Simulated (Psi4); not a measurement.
# UB3LYP/6-31G(d) (Cartesian functions) run of SiH3Se (SMILES [SiH2][SeH])

Aim: the energy change on altering one bond length of SiH3Se at UB3LYP/6-31G* (Cartesian functions), from 2 runs. 

The results are computed with Psi4 1.11.

### Step 1. The system as given

SiH3Se: 5 atoms, total charge 0, spin state doublet. SMILES: `[SiH2][SeH]`. The shape is that of a PBE0-D4/def2-TZVP optimisation. This is one conformer, not always the lowest.

Bond lengths: Si1–Se2 2.272 Å, Si1–H3 1.492 Å, Si1–H4 1.489 Å, Se2–H5 1.469 Å. Angles: Si1–Se2–H5 93.1°, Se2–Si1–H3 111.1°, Se2–Si1–H4 104.9°, H3–Si1–H4 110.2°.

### Step 2. Energy and gradient at UB3LYP/6-31G(d) (Cartesian functions)

run.py

```python
import numpy as np
from ase.calculators.psi4 import Psi4
from ase import Atoms

mol = Atoms(['Si', 'Se', 'H', 'H', 'H'], positions=[
    [0.060900, -0.791800, 0.205800],
    [0.776600, 1.182400, -0.661900],
    [-1.304300, -0.656200, 0.791600],
    [0.034200, -1.731400, -0.948800],
    [0.482600, 1.923300, 0.572000],
])
calc = Psi4(atoms=mol, method='b3lyp', basis='6-31G*', memory='1600MB', num_threads=1, charge=0, multiplicity=2, label='calc', reference='uks')
calc.psi4.set_options({'puream': False, 'e_convergence': 1e-09, 'd_convergence': 1e-08, 'scf_type': 'pk', 'dft_radial_points': 99, 'dft_spherical_points': 590, 'maxiter': 200})
mol.calc = calc

forces = mol.get_forces()
print(f'energy: {mol.get_potential_energy():.6f} eV')
print('forces / eV A^-1')
print(np.round(forces, 5))
```

The run is started by

```
$ python run.py
```

calc.dat:

```text
gradient() will perform analytic gradient computation.

   => Loading Basis Set <=

    Name: 6-31G*
    Role: ORBITAL
    Keyword: BASIS

         ---------------------------------------------------------
                                   SCF
                              UKS Reference
                        1 Threads,   1525 MiB Core
         ---------------------------------------------------------

  ==> Geometry <==

    Molecular point group: c1
    Full point group: C1

    Geometry (in Angstrom), charge = 0, multiplicity = 2:

       Center              X                  Y                   Z               Mass
    ------------   -----------------  -----------------  -----------------  -----------------
         SI          -0.506851984952    -1.439791573876     0.627025607688    27.976926534650
         SE           0.208848015048     0.534408426124    -0.240674392312    79.916521800000
         H           -1.872051984952    -1.304191573876     1.212825607688     1.007825032230
         H           -0.533551984952    -2.379391573876    -0.527574392312     1.007825032230
         H           -0.085151984952     1.275308426124     0.993225607688     1.007825032230

  Running in c1 symmetry.

  Rotational constants: A =      2.77505  B =      0.14317  C =      0.13851 [cm^-1]
  Rotational constants: A =  83193.99559  B =   4292.18466  C =   4152.35773 [MHz]
  Nuclear repulsion =  147.937373273399146

  Charge       = 0
  Multiplicity = 2
  Electrons    = 51
  Nalpha       = 26
  Nbeta        = 25

  ==> Algorithm <==

  SCF Algorithm Type is PK.
  DIIS enabled.
  MOM disabled.
  Fractional occupation disabled.
  Guess Type is SAD.
  Energy threshold   = 1.00e-09
  Density threshold  = 1.00e-08
  Integral threshold = 1.00e-12

  ==> Primary Basis <==

  Basis Set: 6-31G*
    Blend: 6-31G*
    Number of shells: 26
    Number of basis functions: 60
    Number of Cartesian functions: 60
    Spherical Harmonics?: false
    Max angular momentum: 2

  ==> DFT Potential <==

   => LibXC <=

    Version 7.1.2

   => Composite Functional: B3LYP <=

    B3LYP Hyb-GGA Exchange-Correlation Functional

    Deriv               =              1
    GGA                 =           TRUE
    Meta                =          FALSE

    Exchange Hybrid     =           TRUE
    MP2 Hybrid          =          FALSE

   => Exchange Functionals <=

    0.0800   Slater exchange
    0.7200         Becke 88

   => Exact (HF) Exchange <=

    0.2000               HF

   => Correlation Functionals <=

    0.1900   Vosko, Wilk & Nusair (VWN5_RPA)
    0.8100   Lee, Yang & Parr

   => LibXC Density Thresholds  <==

    XC_HYB_GGA_XC_B3LYP:  1.00E-15

   => Molecular Quadrature <=

    Radial Scheme          =       TREUTLER
    Pruning Scheme         =           NONE
    Nuclear Scheme         =       TREUTLER

    Blocking Scheme        =         OCTREE
    BS radius alpha        =              1
    Pruning alpha          =              1
    Radial Points          =             99
    Spherical Points       =            590
    Total Points           =         277219
    Total Blocks           =           2045
    Max Points             =            256
    Max Functions          =             59
    Weights Tolerance      =       1.00E-15

  ==> Integral Setup <==

  Using in-core PK algorithm.
   Calculation information:
      Number of atoms:                   5
      Number of AO shells:              26
      Number of primitives:             82
      Number of atomic orbitals:        60
      Number of basis functions:        60

      Integral cutoff                 1.00e-12
      Number of threads:                 1

  Performing in-core PK
  Using 3350730 doubles for integral storage.
  We computed 58239 shell quartets total.
  Whereas there are 61776 unique shell quartets.

  ==> DiskJK: Disk-Based J/K Matrices <==

    J tasked:                  Yes
    K tasked:                  Yes
    wK tasked:                  No
    Memory [MiB]:              791
    Schwarz Cutoff:          1E-12

  Cached 100.0% of DFT collocation blocks in 0.344 [GiB].

  Minimum eigenvalue in the overlap matrix is 6.7557953211E-04.
  Reciprocal condition number of the overlap matrix is 1.1690232712E-04.
    Using symmetric orthogonalization.

  ==> Pre-Iterations <==

  SCF Guess: Superposition of Atomic Densities via on-the-fly atomic UHF (no occupation information).

   -------------------------
    Irrep   Nso     Nmo
   -------------------------
     A         60      60
   -------------------------
    Total      60      60
   -------------------------

  ==> Iterations <==

                        Total Energy        Delta E     RMS |[F,P]|

   @UKS iter SAD: -2689.85967356547599   -2.68986e+03   0.00000e+00
   @UKS iter   1: -2691.77605674910774   -1.91638e+00   3.84979e-02 ADIIS/DIIS
   @UKS iter   2: -2691.31095845216350    4.65098e-01   4.53444e-02 ADIIS/DIIS
   @UKS iter   3: -2692.53586491924398   -1.22491e+00   3.39133e-03 ADIIS/DIIS
   @UKS iter   4: -2692.54736799469447   -1.15031e-02   2.36793e-03 ADIIS/DIIS
   @UKS iter   5: -2692.56414892210751   -1.67809e-02   1.98162e-04 ADIIS/DIIS
   @UKS iter   6: -2692.56426088402304   -1.11962e-04   6.58695e-05 DIIS
   @UKS iter   7: -2692.56427783136678   -1.69473e-05   1.82711e-05 DIIS
   @UKS iter   8: -2692.56427951365640   -1.68229e-06   6.89860e-06 DIIS
   @UKS iter   9: -2692.56427973363543   -2.19979e-07   2.06346e-06 DIIS
   @UKS iter  10: -2692.56427975240786   -1.87724e-08   3.50711e-07 DIIS
   @UKS iter  11: -2692.56427975310316   -6.95309e-10   1.07560e-07 DIIS
   @UKS iter  12: -2692.56427975315728   -5.41149e-11   2.94814e-08 DIIS
   @UKS iter  13: -2692.56427975316137   -4.09273e-12   1.03078e-08 DIIS
   @UKS iter  14: -2692.56427975316137    0.00000e+00   3.89766e-09 DIIS
  Energy and wave function converged.

  ==> Post-Iterations <==

   Electrons on quadrature grid:
      Nalpha   =   25.9999998711 ; deviation = -1.289e-07
      Nbeta    =   24.9999998660 ; deviation = -1.340e-07
      Ntotal   =   50.9999997371 ; deviation = -2.629e-07

   @Spin Contamination Metric:   1.965824108E-03
   @S^2 Expected:                7.500000000E-01
   @S^2 Observed:                7.519658241E-01
   @S   Expected:                5.000000000E-01
   @S   Observed:                5.000000000E-01

    Orbital Energies [Eh]
    ---------------------

    Alpha Occupied:

       1A   -453.907274     2A    -66.154285     3A    -58.103925
       4A    -52.161046     5A    -52.160141     6A    -52.158516
       7A     -7.838158     8A     -5.782633     9A     -5.778931
      10A     -5.772447    11A     -5.305311    12A     -3.666258
      13A     -3.663280    14A     -3.661513    15A     -2.116290
      16A     -2.115116    17A     -2.109703    18A     -2.106821
      19A     -2.105960    20A     -0.722376    21A     -0.528845
      22A     -0.409119    23A     -0.360789    24A     -0.334892
      25A     -0.278279    26A     -0.207825

    Alpha Virtual:

      27A     -0.008886    28A      0.007824    29A      0.051638
      30A      0.079651    31A      0.165573    32A      0.209141
      33A      0.222860    34A      0.228955    35A      0.243672
      36A      0.266819    37A      0.295034    38A      0.346074
      39A      0.443123    40A      0.457548    41A      0.528502
      42A      0.569797    43A      0.639440    44A      0.654116
      45A      0.670874    46A      0.723996    47A      0.732923
      48A      0.896099    49A      0.978730    50A      1.114541
      51A      1.140699    52A      1.602555    53A      2.866921
      54A      4.215196    55A      4.245137    56A      4.258198
      57A      4.321539    58A      4.435593    59A      5.437333
      60A     89.715561

    Beta Occupied:

       1A   -453.906893     2A    -66.151324     3A    -58.103711
       4A    -52.160869     5A    -52.159738     6A    -52.157931
       7A     -7.837551     8A     -5.782330     9A     -5.778186
      10A     -5.771290    11A     -5.301643    12A     -3.661561
      13A     -3.659393    14A     -3.657143    15A     -2.115881
      16A     -2.114647    17A     -2.108979    18A     -2.105828
      19A     -2.104993    20A     -0.716960    21A     -0.511900
      22A     -0.405023    23A     -0.353768    24A     -0.325559
      25A     -0.261628

    Beta Virtual:

      26A     -0.109693    27A      0.002440    28A      0.009792
      29A      0.067365    30A      0.090303    31A      0.170202
      32A      0.214567    33A      0.228907    34A      0.238813
      35A      0.260898    36A      0.269094    37A      0.302061
      38A      0.353983    39A      0.456345    40A      0.473416
      41A      0.535526    42A      0.585648    43A      0.652956
      44A      0.673640    45A      0.683877    46A      0.733954
      47A      0.753335    48A      0.908174    49A      0.983227
      50A      1.125701    51A      1.148063    52A      1.605723
      53A      2.878670    54A      4.217040    55A      4.246140
      56A      4.260500    57A      4.323795    58A      4.436862
      59A      5.439911    60A     89.716490

    Final Occupation by Irrep:
              A
    DOCC [    25 ]
    SOCC [     1 ]
    NA   [    26 ]
    NB   [    25 ]

  @UKS Final Energy: -2692.56427975316137

   => Energetics <=

    Nuclear Repulsion Energy =            147.9373732733991460
    One-Electron Energy =               -4040.4708053687763822
    Two-Electron Energy =                1287.7736145800872691
    DFT Exchange-Correlation Energy =     -87.8044622378720447
    Empirical Dispersion Energy =           0.0000000000000000
    VV10 Nonlocal Energy =                  0.0000000000000000
    Total Energy =                      -2692.5642797531618271

  UHF NO Occupations:
  HONO-2 :   24  A 1.9998937
  HONO-1 :   25  A 1.9992472
  HONO-0 :   26  A 1.0000000
  LUNO+0 :   27  A 0.0007528
  LUNO+1 :   28  A 0.0001063
  LUNO+2 :   29  A 0.0000686
  LUNO+3 :   30  A 0.0000353

Computation Completed

Properties will be evaluated at   0.000000,   0.000000,   0.000000 [a0]

Properties computed using the SCF density matrix

 Multipole Moments:

 ------------------------------------------------------------------------------------
     Multipole            Electronic (a.u.)      Nuclear  (a.u.)        Total (a.u.)
 ------------------------------------------------------------------------------------

 L = 1.  Multiply by 2.5417464519 to convert [e a0] to [Debye]
 Dipole X            :          4.5383234           -4.6975780           -0.1592547
 Dipole Y            :          8.2857221           -8.3062350           -0.0205129
 Dipole Z            :         -4.0086534            4.2970596            0.2884061
 Magnitude           :                                                    0.3300923

 ------------------------------------------------------------------------------------

	total time  =         15 seconds =       0.25 minutes

         ------------------------------------------------------------
                                   SCF GRAD
         ------------------------------------------------------------

  ==> Geometry <==

    Molecular point group: c1
    Full point group: C1

    Geometry (in Angstrom), charge = 0, multiplicity = 2:

       Center              X                  Y                   Z               Mass
    ------------   -----------------  -----------------  -----------------  -----------------
         SI          -0.506851984952    -1.439791573876     0.627025607688    27.976926534650
         SE           0.208848015048     0.534408426124    -0.240674392312    79.916521800000
         H           -1.872051984952    -1.304191573876     1.212825607688     1.007825032230
         H           -0.533551984952    -2.379391573876    -0.527574392312     1.007825032230
         H           -0.085151984952     1.275308426124     0.993225607688     1.007825032230

  Nuclear repulsion =  147.937373273399146

  ==> Basis Set <==

  Basis Set: 6-31G*
    Blend: 6-31G*
    Number of shells: 26
    Number of basis functions: 60
    Number of Cartesian functions: 60
    Spherical Harmonics?: false
    Max angular momentum: 2

  ==> DirectJKGrad: Integral-Direct SCF Gradients <==

    Gradient:                    1
    J tasked:                  Yes
    K tasked:                  Yes
    wK tasked:                  No
    Integrals threads:           1
    Schwarz Cutoff:          1E-12

  ==> DFT Potential <==

   => LibXC <=

    Version 7.1.2

   => Composite Functional: B3LYP <=

    B3LYP Hyb-GGA Exchange-Correlation Functional

    Deriv               =              1
    GGA                 =           TRUE
    Meta                =          FALSE

    Exchange Hybrid     =           TRUE
    MP2 Hybrid          =          FALSE

   => Exchange Functionals <=

    0.0800   Slater exchange
    0.7200         Becke 88

   => Exact (HF) Exchange <=

    0.2000               HF

   => Correlation Functionals <=

    0.1900   Vosko, Wilk & Nusair (VWN5_RPA)
    0.8100   Lee, Yang & Parr

   => LibXC Density Thresholds  <==

    XC_HYB_GGA_XC_B3LYP:  1.00E-15

   => Molecular Quadrature <=

    Radial Scheme          =       TREUTLER
    Pruning Scheme         =           NONE
    Nuclear Scheme         =       TREUTLER

    Blocking Scheme        =         OCTREE
    BS radius alpha        =              1
    Pruning alpha          =              1
    Radial Points          =             99
    Spherical Points       =            590
    Total Points           =         277219
    Total Blocks           =           2045
    Max Points             =            256
    Max Functions          =             59
    Weights Tolerance      =       1.00E-15

  -Total Gradient:
     Atom            X                  Y                   Z
    ------   -----------------  -----------------  -----------------
       1        0.000180873708     0.006150975575    -0.003389936494
       2       -0.003310953131    -0.003646251198     0.007166578664
       3        0.001500927523     0.000271042431    -0.000050732458
       4        0.000704805604     0.000749200857     0.000781642847
       5        0.000923852786    -0.003521508644    -0.004505330421

	total time  =          6 seconds =       0.10 minutes
```

Standard output:

```text
energy: -73268.406012 eV
forces / eV A^-1
[[-0.0093  -0.3163   0.17432]
 [ 0.17026  0.1875  -0.36852]
 [-0.07718 -0.01394  0.00261]
 [-0.03624 -0.03853 -0.04019]
 [-0.04751  0.18108  0.23167]]
```

Run time: 23 s. Hardware: 1 thread of Intel Xeon Platinum 8259CL at 2.50GHz (Skylake/Cascade Lake), shared host; peak memory 0.65 GiB.

[end of part 1 of 2]
